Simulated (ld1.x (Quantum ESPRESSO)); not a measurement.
**Pseudopotential generation for copper: ultrasoft, PBE**

Task: generate the file, and judge it by its errors in other configurations, its logarithmic derivatives, its ghosts and its cutoff.

The numbers are computed with ld1.x (Quantum ESPRESSO) 7.5 (PBE, scalar-relativistic, spin-unpolarised reference atom).

**1. Settings**

The settings as typed:

```json
{
  "element": "copper (Cu, Z = 29)",
  "type": "ultrasoft",
  "frozen core": "[Ar]",
  "valence charge": "11",
  "reference configuration": "3d10 4s1 4p0",
  "partial waves": "4s (bound): rcut 1.65, rcutus 2.15 bohr; 4s channel at 4.7 Ry: rcut 1.65, rcutus 2.15 bohr; 4p (bound, empty): rcut 2.25, rcutus 2.55 bohr; 4p channel at 2.15 Ry: rcut 2.25, rcutus 2.55 bohr; 3d (bound): rcut 0.70, rcutus 0.90 bohr; 3d channel at 1.85 Ry: rcut 0.70, rcutus 0.90 bohr",
  "local potential": "all-electron potential smoothed inside 0.80 bohr (lloc = -1)",
  "core correction": "Bessel-smoothed model core inside 0.60 bohr",
  "augmentation charge": "PSQ, radius 0.75 bohr"
}
```

The outer shells as boxes (Hund's rule for the drawing; the calculation is spin-unpolarised):

```
[Ar] core
3d [↑↓][↑↓][↑↓][↑↓][↑↓]
4s [↑ ]
4p [  ][  ][  ]
```

**2. Generating the potential**

The input, Cu.in:

```
 &input
   title='Cu', zed=29., rel=1, dft='PBE', iswitch=3,
   config='[Ar] 3d10 4s1 4p0',
   nld=3, rlderiv=2.75, eminld=-2.0, emaxld=5.0, deld=0.02
 /
 &inputp
   pseudotype=3, tm=.true., lloc=-1, rcloc=0.80,
   nlcc=.true., new_core_ps=.true., rcore=0.60,
   which_augfun='PSQ', rmatch_augfun=0.75,
   file_pseudopw='Cu.UPF', file_wfcaegen='ae.wfc', file_wfcncgen='nc.wfc', file_beta='beta', file_chi='chi', file_wfcusgen='us.wfc'
 /
6
4S  1  0   1.00   0.00  1.65  2.15  0.0
4S  1  0   0.00   4.70  1.65  2.15  0.0
4P  2  1   0.00   0.00  2.25  2.55  0.0
4P  2  1   0.00   2.15  2.25  2.55  0.0
3D  3  2  10.00   0.00  0.70  0.90  0.0
3D  3  2   0.00   1.85  0.70  0.90  0.0
 &test
   configts(1)='3d10 4s1 4p0'
 /
```

Launch:

```console
$ ld1.x < Cu.in > Cu.out
```

What the program wrote to Cu.out (without the banner and most projector matrices):

```text
     Program LD1 v.7.5
     --------------------------- All-electron run ----------------------------

     Cu
     scalar relativistic calculation

     atomic number is 29.00
     dft =PBE   lsd =0 sic =0 latt =0  beta=0.20 tr2=1.0E-14
     Exchange-correlation= PBE
                           (   1   4   3   4   0   0   0)
     mesh =1199 r(mesh) = 100.25372 a.u. xmin = -7.00 dx = 0.01250
     1 Ry =  13.60569312 eV, c = 137.03599908

     n l     nl                  e(Ry)          e(Ha)          e(eV)
     1 0     1S 1( 2.00)      -650.5489      -325.2745     -8851.1694
     2 0     2S 1( 2.00)       -78.0904       -39.0452     -1062.4738
     2 1     2P 1( 6.00)       -67.3965       -33.6983      -916.9763
     3 0     3S 1( 2.00)        -8.4305        -4.2153      -114.7030
     3 1     3P 1( 6.00)        -5.3024        -2.6512       -72.1430
     3 2     3D 1(10.00)        -0.3703        -0.1851        -5.0378
     4 0     4S 1( 1.00)        -0.3388        -0.1694        -4.6093
     4 1     4P 1( 0.00)        -0.0512        -0.0256        -0.6967

     final scf error:  5.3E-15 reached in  32 iterations

     Etot =   -3309.701531 Ry,   -1654.850765 Ha,  -45030.783357 eV

     Ekin =    3358.932341 Ry,    1679.466170 Ha,   45700.602648 eV
     Encl =   -7969.314771 Ry,   -3984.657386 Ha, -108428.051175 eV
     Eh   =    1435.751702 Ry,     717.875851 Ha,   19534.397054 eV
     Exc  =    -135.070802 Ry,     -67.535401 Ha,   -1837.731883 eV

     normalization and overlap integrals

     s(1S/1S) =  1.000000  <r> =   0.0521  <r2> =    0.0037  r(max) =   0.0341
     s(2S/2S) =  1.000000  <r> =   0.2352  <r2> =    0.0653  r(max) =   0.1960
     s(2P/2P) =  1.000000  <r> =   0.2064  <r2> =    0.0523  r(max) =   0.1585
     s(3S/3S) =  1.000000  <r> =   0.7119  <r2> =    0.5863  r(max) =   0.6112
     s(3P/3P) =  1.000000  <r> =   0.7494  <r2> =    0.6650  r(max) =   0.6189
     s(3D/3D) =  1.000000  <r> =   1.0474  <r2> =    1.5756  r(max) =   0.6036
     s(4S/4S) =  1.000000  <r> =   2.9362  <r2> =   10.2155  r(max) =   2.2710
     s(4P/4P) =  1.000000  <r> =   5.1791  <r2> =   33.4210  r(max) =   3.6517

     ------------------------ End of All-electron run ------------------------

     --------------------- Generating US pseudopotential ---------------------

      Generating local potential from pseudized AE potential:
      Matching radius rcloc =   0.8000

      Local pseudo, rcloc= 0.805 Estimated cut-off energy=    38.49 Ry

      Computing core charge for nlcc:

       r > 0.60 : true rho core
      Core charge pseudized with two Bessel functions
      Integrated core pseudo-charge :   9.08
      Wfc-us  4S rcutus= 2.133  Estimated cut-off energy=     9.60 Ry
      Wfc-us  4S rcutus= 2.133  Estimated cut-off energy=    21.31 Ry
      Wfc-us  4P rcutus= 2.541  Estimated cut-off energy=    11.16 Ry
      Wfc-us  4P rcutus= 2.541  Estimated cut-off energy=    17.15 Ry
      Wfc-us  3D rcutus= 0.889  Estimated cut-off energy=   143.42 Ry
      Wfc-us  3D rcutus= 0.889  Estimated cut-off energy=   153.55 Ry

     Q pseudized with Bessel functions
     Expected ecutrho=     813.5543 due to l1=  2   l2=  2

     ------------------- End of pseudopotential generation -------------------

     [... the all-electron block is printed once more ...]


     Computing logarithmic derivative in   2.75653
     Computing logarithmic derivative in   2.75653
     Computing the partial wave expansion
     R is outside the sphere for l=    0 j= 0.00
     R is outside the sphere for l=    0 j= 0.00
     R is outside the sphere for l=    1 j= 0.00
     R is outside the sphere for l=    1 j= 0.00
     R is outside the sphere for l=    2 j= 0.00
     R is outside the sphere for l=    2 j= 0.00

     ---------------------- Testing the pseudopotential ----------------------

     Cu
     scalar relativistic calculation

     atomic number is 29.00   valence charge is 11.00
     dft =PBE   lsd =0 sic =0 latt =0  beta=0.20 tr2=1.0E-14
     mesh =1199 r(mesh) = 100.25372 xmin = -7.00 dx = 0.01250

     n l     nl             e AE (Ry)        e PS (Ry)    De AE-PS (Ry)
     3 2     3D   1(10.00)       -0.37027       -0.37027        0.00000
     1 0     4S   1( 1.00)       -0.33878       -0.33878        0.00000
     2 1     4P   1( 0.00)       -0.05121       -0.05121       -0.00000

     eps = 6.2E-15  iter =  9

     Etot =   -3309.701531 Ry,   -1654.850765 Ha,  -45030.783357 eV
     Etotps =  -125.065691 Ry,     -62.532846 Ha,   -1701.605413 eV

     Ekin =     108.306201 Ry,      54.153101 Ha,    1473.580938 eV
     Encl =    -350.508531 Ry,    -175.254265 Ha,   -4768.911503 eV
     Ehrt =     105.300403 Ry,      52.650202 Ha,    1432.684970 eV
     Ecxc =     -42.982823 Ry,     -21.491411 Ha,    -584.811099 eV
     (Ecc =     -18.546944 Ry,      -9.273472 Ha,    -252.344028 eV)
     Epseu=      54.819058 Ry,      27.409529 Ha,     745.851281 eV

     ---------------------- End of pseudopotential test ----------------------
```

Run time: 1.2 s. Hardware: 1 thread of Neoverse-N1, shared host. (Generation and the later configuration tests together.)

Partial waves on a coarse radial grid (AE all-electron, PS pseudo):

| r (bohr) | 3d AE | 3d PS |
| --- | --- | --- |
| 0.128 | 0.1729 | 0.0304 |
| 0.255 | 0.5449 | 0.2016 |
| 0.382 | 0.8207 | 0.5056 |
| 0.510 | 0.9500 | 0.7982 |
| 0.638 | 0.9694 | 0.9397 |
| 0.765 | 0.9289 | 0.9296 |
| 0.893 | 0.8613 | 0.8613 |
| 1.020 | 0.7859 | 0.7859 |
| 1.148 | 0.7108 | 0.7108 |
| 1.275 | 0.6410 | 0.6410 |
| 1.402 | 0.5774 | 0.5774 |
| 1.530 | 0.5198 | 0.5198 |
| 1.658 | 0.4685 | 0.4685 |
| 1.785 | 0.4232 | 0.4232 |
| 1.912 | 0.3828 | 0.3828 |
| 2.040 | 0.3466 | 0.3466 |
| 2.168 | 0.3143 | 0.3143 |
| 2.295 | 0.2856 | 0.2856 |
| 2.422 | 0.2599 | 0.2599 |
| 2.550 | 0.2366 | 0.2366 |
| 2.678 | 0.2156 | 0.2156 |
| 2.805 | 0.1968 | 0.1968 |
| 2.932 | 0.1798 | 0.1798 |
| 3.060 | 0.1643 | 0.1643 |
| 3.188 | 0.1502 | 0.1502 |
| 3.315 | 0.1375 | 0.1375 |

**3. Configuration tests**

The input, Cu.test.in:

```
 &input
   title='Cu', zed=29., rel=1, dft='PBE', iswitch=2,
   config='[Ar] 3d10 4s1 4p0'
 /
 &test
   file_pseudo='Cu.UPF', nconf=8,
   configts(1)='3d10 4s1 4p0',
   configts(2)='3d10 4s0 4p0',
   configts(3)='3d9 4s0 4p0',
   configts(4)='3d8 4s0 4p0',
   configts(5)='3d10 4s0.5 4p0',
   configts(6)='3d9 4s1 4p1',
   configts(7)='3d9 4s2 4p0',
   configts(8)='3d10 4s0 4p1'
 /
```

Launch:

```console
$ ld1.x < Cu.test.in > Cu.test.out
```

Cu.test.out, the pseudopotential blocks:

```text
     ---------------------- Testing the pseudopotential ----------------------

     Cu
     scalar relativistic calculation

     atomic number is 29.00   valence charge is 11.00
     dft =PBE   lsd =0 sic =0 latt =0  beta=0.20 tr2=1.0E-14
     mesh =1199 r(mesh) = 100.25372 xmin = -7.00 dx = 0.01250

     n l     nl             e AE (Ry)        e PS (Ry)    De AE-PS (Ry)
     3 2     3D   1(10.00)       -0.37027       -0.37027        0.00000
     1 0     4S   1( 1.00)       -0.33878       -0.33878        0.00000
     2 1     4P   1( 0.00)       -0.05121       -0.05121       -0.00000

     eps = 6.2E-15  iter =  9

     Etot =   -3309.701531 Ry,   -1654.850765 Ha,  -45030.783357 eV
     Etotps =  -125.065691 Ry,     -62.532846 Ha,   -1701.605413 eV

     Ekin =     108.306201 Ry,      54.153101 Ha,    1473.580938 eV
     Encl =    -350.508531 Ry,    -175.254265 Ha,   -4768.911503 eV
     Ehrt =     105.300403 Ry,      52.650202 Ha,    1432.684970 eV
     Ecxc =     -42.982823 Ry,     -21.491411 Ha,    -584.811099 eV
     (Ecc =     -18.546944 Ry,      -9.273472 Ha,    -252.344028 eV)
     Epseu=      54.819058 Ry,      27.409529 Ha,     745.851281 eV

     ---------------------- End of pseudopotential test ----------------------
```

7 tests gave no usable energy difference (3d10 4s0 4p0; 3d9 4s0 4p0; 3d8 4s0 4p0; 3d10 4s0.5 4p0; others); the test run stopped with "negative rho".

**4. Logarithmic derivatives**

Taken from the files of the generation run. The phase is arctan(r·u′/u) with u = r·R, unwrapped, with energies in Ry. A pole is an energy at which the radial function vanishes at the test radius. The pseudo phase is shifted by a multiple of π to meet the all-electron one at the reference energy. Levels narrower than the energy grid can be missing from the poles. Left out: s, where the overlap operator is not positive , so their phases aren't trusted. The last column is the largest difference on the grid between −1 and +1 Ry.

| channel | radius (bohr) | reference (Ry) | poles AE | poles PS | window around the reference with phases within 0.05 rad (Ry) | largest difference near zero (rad) |
| --- | --- | --- | --- | --- | --- | --- |
| p | 2.76 | -0.05 | 1.90 | 1.90 | below 4.6 | 0.000 |
| d | 2.76 | -0.37 | -0.29, 3.69 | -0.29, 3.69 | the whole range | 0.000 |

Phases (rad) along the scan:

| E (Ry) | d AE | d PS | p AE | p PS |
| --- | --- | --- | --- | --- |
| -2.00 | 1.332 | 1.332 | 1.294 | 1.293 |
| -1.52 | 1.300 | 1.300 | 1.246 | 1.246 |
| -1.04 | 1.246 | 1.246 | 1.167 | 1.167 |
| -0.56 | 1.011 | 1.011 | 1.004 | 1.004 |
| -0.08 | -1.812 | -1.812 | 0.523 | 0.523 |
| 0.40 | -1.990 | -1.990 | -0.702 | -0.702 |
| 0.88 | -2.246 | -2.246 | -1.275 | -1.275 |
| 1.36 | -2.969 | -2.968 | -1.464 | -1.464 |
| 1.84 | -4.020 | -4.020 | -1.562 | -1.562 |
| 2.32 | -4.415 | -4.415 | -1.629 | -1.630 |
| 2.80 | -4.572 | -4.572 | -1.691 | -1.691 |
| 3.28 | -4.660 | -4.660 | -1.761 | -1.761 |
| 3.76 | -4.721 | -4.721 | -1.863 | -1.865 |
| 4.24 | -4.772 | -4.772 | -2.066 | -2.077 |
| 4.72 | -4.825 | -4.825 | -2.684 | -2.752 |

**5. Cutoff and ghost test in a Bessel basis**

This step uses the generator's waves and projectors in a separate script. Basis: spherical Bessel functions vanishing at 20 bohr, q² up to the cutoff; potential fixed at the reference.

No cutoffs are read. The overlap operator is not positive in s (lowest eigenvalue -0.012), so the test is not defined there. Ghost test: ghost state, bound below the all-electron valence or empty levels of the same l: p at -71.0 eV (s not tested).

**6. Summary of results**

| quantity | value |
| --- | --- |
| cutoffs | not determined |
| bound ghosts | p at -70.99 eV |
| configuration tests | no usable energy difference |
| largest phase difference near zero energy, channels read | 0.000 rad |
| lowest eigenvalue of the overlap (Bessel basis) | -0.012 (s) |
| density cutoff estimated by the generator | 814 Ry |

**Reading.** A bound ghost (p) makes it unfit for use: electrons can fall into a state that the atom doesn't have. Close by lies the frozen 3p level (-72.1 eV). The overlap operator is not positive definite in s, so a plane-wave run would break down once the basis is large enough. The test run broke off, so later configurations gave nothing; no test gave an energy difference. No cutoffs are read. Near zero energy the phases of the channels with partial waves that could be evaluated agree within 0.001 rad.
